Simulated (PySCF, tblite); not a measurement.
# imidazole-2-carboxaldehyde (C₄H₄N₂O): isotopologues and vibrational averages

Aim: rotational constants, zero-point energies and shieldings of isotopologues of imidazole-2-carboxaldehyde (C₄H₄N₂O) (`O=Cc1ncc[nH]1`).

Programs: PySCF 2.14.0 with density-fitted response routines of our own, and tblite 0.8.0. All values are computed, except where a source is named. Atoms count from 0 throughout.

## (1) The molecule as given

11 atoms, charge 0, multiplicity 1; geometry from: force field or distance geometry start.

Bonds of the start (Å): C1–C2 1.40, C1–H7 1.13, C2–N3 1.33, C2–N6 1.39, C4–C5 1.40, C4–H8 1.07, C5–H9 1.08, C5–N6 1.37, N3–C4 1.34, N6–H10 1.02, O0–C1 1.27.

## (2) GFN2-xTB relaxation, lowest of a short conformer search

Job settings and geometry (Å):

```
{"job": {"xc": "GFN2-xTB", "basis": "xTB", "kind": "relax"}, "charge": 0, "multiplicity": 1}
O      2.800100     0.588400    -0.320500
C      1.984100    -0.351800    -0.087800
C      0.591100    -0.261200     0.027500
N     -0.304800    -1.215800     0.260600
C     -1.561200    -0.741600     0.286900
C     -1.450400     0.608800    -0.067200
N     -0.121100     0.906300    -0.217700
H      2.536900    -1.302700     0.152800
H     -2.454200    -1.311700     0.447500
H     -2.291500     1.285500    -0.140400
H      0.292700     1.806500    -0.445400
```

Started as:

```bash
> OMP_NUM_THREADS=1 python ens_run.py task.json out
```

The driver reads the study from task.json and runs its stages one after another.

The log of the run:

```text
step      E/eV     max force
  0    -557.20048    4.590
  1    -557.43765    3.477
  2    -557.53859    1.135
  3    -557.58222    0.679
  4    -557.62703    0.504
  5    -557.64071    0.371
  6    -557.65077    0.259
  7    -557.65867    0.203
  8    -557.66246    0.123
  9    -557.66393    0.076
 10    -557.66462    0.070
 11    -557.66511    0.070
 12    -557.66547    0.055
 13    -557.66567    0.037
 14    -557.66576    0.028
 15    -557.66581    0.016
 16    -557.66583    0.013
 17    -557.66583    0.009
 18    -557.66584    0.010
 19    -557.66586    0.013
 20    -557.66588    0.014
 21    -557.66589    0.011
 22    -557.66591    0.010
 23    -557.66592    0.011
 24    -557.66593    0.012
 25    -557.66595    0.009
 26    -557.66595    0.004
 27    -557.66595    0.003
```

Relaxing gained 0.465 eV and moved the atoms by 0.07 Å on average (rms).

## (3) Tight optimisation and Hessian

Job settings and geometry (Å):

```
{"job": {"xc": "PBE0", "basis": "pcSseg-1", "grid": 2, "temperatures": [100, 1000], "kind": "geom"}, "charge": 0, "multiplicity": 1}
O      2.709305     0.616203    -0.329918
C      2.000408    -0.328144    -0.064241
C      0.559390    -0.257680     0.014353
N     -0.264901    -1.250591     0.295767
C     -1.501476    -0.732218     0.256661
C     -1.446693     0.610482    -0.054969
N     -0.137015     0.897907    -0.205853
H      2.403754    -1.332930     0.142195
H     -2.363080    -1.338494     0.451303
H     -2.220733     1.341009    -0.172317
H      0.282741     1.785139    -0.436834
```

The log of the run:

```text
step   0  E = -9228.2729963 eV  max force = 0.61079
step   1  E = -9228.2895903 eV  max force = 0.09993
step   2  E = -9228.2899030 eV  max force = 0.02770
step   3  E = -9228.2899162 eV  max force = 0.00223
step   4  E = -9228.2899165 eV  max force = 0.00053
step   5  E = -9228.2899165 eV  max force = 0.00053
step   6  E = -9228.2899165 eV  max force = 0.00013
harmonic wavenumbers (cm-1): 158.3 201.1 303.2 528.0 639.7 692.6 716.6 780.8 787.3 897.8 937.6 1002.3 1025.3 1113.8 1136.3 1212.3 1327.1 1363.7 1456.3 1472.1 1513.9 1591.0 1796.3 2998.6 3263.1 3291.5 3639.4
```

Run time: 12 min. Hardware: 1 thread of AMD EPYC 7B13, shared host; peak memory 0.67 GiB.

## (4) Displacements along the modes, parent

Job settings and geometry (Å):

```
{"job": {"xc": "PBE0", "basis": "pcSseg-1", "grid": 2, "temperatures": [100, 1000], "kind": "vib", "mass_numbers": [16, 12, 12, 14, 12, 12, 14, 1, 1, 1, 1]}, "charge": 0, "multiplicity": 1}
O      2.684421     0.640914    -0.330981
C      2.005608    -0.326824    -0.064727
C      0.553709    -0.268034     0.016238
N     -0.262336    -1.266035     0.298844
C     -1.507369    -0.733887     0.257851
C     -1.450422     0.609281    -0.054550
N     -0.131921     0.885853    -0.204176
H      2.434897    -1.327987     0.137259
H     -2.389691    -1.331037     0.452678
H     -2.219396     1.359687    -0.176799
H      0.304197     1.768752    -0.435492
```

The log of the run:

```text
mode    cm-1    km/mol   phi_rrr   E(+)/cm-1  E(-)/cm-1
  1    158.27     5.06      -0.5      29.33      29.39
  2    201.10    18.18      28.4      37.72      35.54
  3    303.18    24.48      -0.0      56.06      56.01
  4    527.96     0.93      43.0      96.59      93.49
  5    639.74    15.44       0.2     115.76     115.84
  6    692.58    87.07       0.5     130.93     130.97
  7    716.63     2.43      -0.1     129.07     129.11
  8    780.84    68.21      35.5     141.93     139.30
  9    787.27    40.64      -0.5     145.81     145.83
 10    897.81     8.58       0.2     164.32     164.38
 11    937.60    10.32       1.9     168.83     168.70
 12   1002.34     0.16      51.4     182.53     178.77
 13   1025.31     0.00       0.0     186.07     186.02
 14   1113.77    61.00     -80.6     198.20     204.06
 15   1136.27    11.81     -84.5     201.68     207.77
 16   1212.34    32.41    -152.9     213.11     223.92
 17   1327.07    19.91     137.3     244.10     234.12
 18   1363.71     6.72     -88.5     242.83     249.07
 19   1456.34    97.72      -3.3     262.16     262.37
 20   1472.07    29.33     -52.4     263.22     266.99
 21   1513.92    25.98      22.9     273.51     271.75
 22   1591.00     6.09     -33.9     285.31     287.75
 23   1796.31   312.64    -537.9     304.87     343.55
 24   2998.57    63.78   -1953.5     475.52     615.57
 25   3263.06     3.41   -1527.6     536.81     646.49
 26   3291.54     0.25    1678.3     657.01     536.52
 27   3639.40   110.63   -2323.1     578.91     745.55
```

Wall time 13 min (1 thread of AMD EPYC 7B13, shared host); peak memory 0.75 GiB.

## (5) Displacements along the modes, 2H at atom 9

The job, as its differences from that of step 4:

```diff
@@ -1,2 +1,2 @@
-{"job": {"xc": "PBE0", "basis": "pcSseg-1", "grid": 2, "temperatures": [100, 1000], "kind": "vib", "mass_numbers": [16, 12, 12, 14, 12, 12, 14, 1, 1, 1, 1]}, "charge": 0, "multiplicity": 1}
+{"job": {"xc": "PBE0", "basis": "pcSseg-1", "grid": 2, "temperatures": [100, 1000], "kind": "vib", "mass_numbers": [16, 12, 12, 14, 12, 12, 14, 1, 1, 2, 1]}, "charge": 0, "multiplicity": 1}
 O      2.684421     0.640914    -0.330981
```

The log of the run:

```text
mode    cm-1    km/mol   phi_rrr   E(+)/cm-1  E(-)/cm-1
  1    157.77     5.02      -0.5      29.20      29.26
  2    198.51    17.60      27.6      37.22      35.10
  3    296.64    24.36      -0.0      54.95      54.90
  4    526.71     0.96      42.4      96.34      93.29
  5    564.14     9.43       0.3     102.70     102.75
  6    677.89    23.20      -0.4     126.73     126.68
  7    698.43    81.23      -0.1     127.05     127.00
  8    716.72     1.33      -0.1     129.08     129.12
  9    775.88    67.25      39.3     141.19     138.27
 10    817.05     3.59      22.1     148.58     146.93
 11    885.68    22.62      -0.3     163.28     163.24
 12    924.12     9.55       5.1     166.51     166.17
 13   1025.08     0.01       0.1     186.03     185.98
 14   1050.23     8.18      92.6     192.45     185.80
 15   1121.59    48.90    -103.7     198.41     205.91
 16   1204.78    36.13    -111.1     213.26     221.08
 17   1310.93    29.31     140.2     241.30     231.16
 18   1362.71     6.25     -87.5     242.64     248.80
 19   1441.51    88.84      11.8     260.06     259.19
 20   1455.72    20.47     -61.7     260.02     264.44
 21   1493.25    35.90     133.7     273.80     264.27
 22   1584.21    11.70     -72.8     282.72     287.98
 23   1796.29   311.99    -537.9     304.87     343.55
 24   2443.13     0.40    1183.0     485.06     400.09
 25   2998.57    63.75    1953.5     615.57     475.52
 26   3266.63     2.53    1949.9     663.42     523.46
 27   3639.35   110.59   -2323.8     578.88     745.57
```

It took 13 min on 1 thread of AMD EPYC 7B13, shared host; peak memory 0.76 GiB.

## (6) Vibrational averages by isotopologue

Job settings and geometry (Å):

```
{"job": {"xc": "PBE0", "basis": "pcSseg-1", "grid": 2, "temperatures": [100, 1000], "kind": "iso"}, "charge": 0, "multiplicity": 1}
O      2.684421     0.640914    -0.330981
C      2.005608    -0.326824    -0.064727
C      0.553709    -0.268034     0.016238
N     -0.262336    -1.266035     0.298844
C     -1.507369    -0.733887     0.257851
C     -1.450422     0.609281    -0.054550
N     -0.131921     0.885853    -0.204176
H      2.434897    -1.327987     0.137259
H     -2.389691    -1.331037     0.452678
H     -2.219396     1.359687    -0.176799
H      0.304197     1.768752    -0.435492
```

The log of the run:

```text
parent
  Be/MHz 8223.547 2170.645 1717.344
  B0/MHz 8165.86 2157.866 1706.765
  ZPE/cm-1 17923.0
  <sigma>(0 K)/ppm -314.765 -4.297 33.020 -66.674 43.447 58.261 79.604 21.210 23.543 23.910 21.693
2H at atom 9
  Be/MHz 7839.127 2121.742 1669.795
  B0/MHz 7787.385 2109.171 1659.599
  ZPE/cm-1 17216.8
  <sigma>(0 K)/ppm -314.642 -4.301 33.051 -66.710 43.618 58.495 79.781 21.211 23.544 23.991 21.693
```

Rotational constants (MHz) at equilibrium and in the ground state:

| isotopologue | Be | B0 | zero-point change (cm⁻¹) |
| --- | --- | --- | --- |
| parent | 8223.5, 2170.6, 1717.3 | 8165.9, 2157.9, 1706.8 | 0.0 |
| 2H at atom 9 | 7839.1, 2121.7, 1669.8 | 7787.4, 2109.2, 1659.6 | -706.2 |

Shieldings of the first species (ppm): at equilibrium, the vibrational parts at 0 K, and the averages:

| atom | equilibrium | anharmonic | harmonic | 0 K | 100 K | 1000 K |
| --- | --- | --- | --- | --- | --- | --- |
| O0 | -297.10 | 0.41 | -18.08 | -314.76 | -315.02 | -334.61 |
| C1 | -1.20 | 0.20 | -3.29 | -4.30 | -4.32 | -6.54 |
| C2 | 36.44 | -1.33 | -2.09 | 33.02 | 32.99 | 29.35 |
| N3 | -58.51 | -2.24 | -5.92 | -66.67 | -66.75 | -74.72 |
| C4 | 47.11 | -1.06 | -2.60 | 43.45 | 43.44 | 41.31 |
| C5 | 62.47 | -1.22 | -2.99 | 58.26 | 58.24 | 55.63 |
| N6 | 85.11 | -1.38 | -4.13 | 79.60 | 79.57 | 76.60 |
| H7 | 21.69 | -0.05 | -0.43 | 21.21 | 21.21 | 21.01 |
| H8 | 24.00 | -0.10 | -0.36 | 23.54 | 23.54 | 23.38 |
| H9 | 24.31 | -0.09 | -0.32 | 23.91 | 23.91 | 23.78 |
| H10 | 22.03 | -0.02 | -0.32 | 21.69 | 21.69 | 21.79 |

Isotope effects on the shieldings at 0 K (ppb; positive means more shielded):

| atom | 2H at atom 9 |
| --- | --- |
| O0 | 123 |
| C1 | -4 |
| C2 | 31 |
| N3 | -36 |
| C4 | 171 |
| C5 | 235 |
| N6 | 178 |
| H7 | 0 |
| H8 | 1 |
| H9 | 81 |
| H10 | 1 |

## (7) What came out

| quantity | value |
| --- | --- |
| point group | Cs |
| B0 of the first species | 8165.9, 2157.9, 1706.8 MHz |
| zero-point energy | 17923 cm⁻¹ |
| zero-point change of σ(O0) | -17.67 ppm |

In words: Zero-point motion changes the shielding of O0 most, by -17.67 ppm. The largest secondary isotope effect is 235 ppb on C5, 1 bond from the change (2H at atom 9). The job flags a low mode; perturbation theory is less sure for low modes. Internal rotors are held in one well.
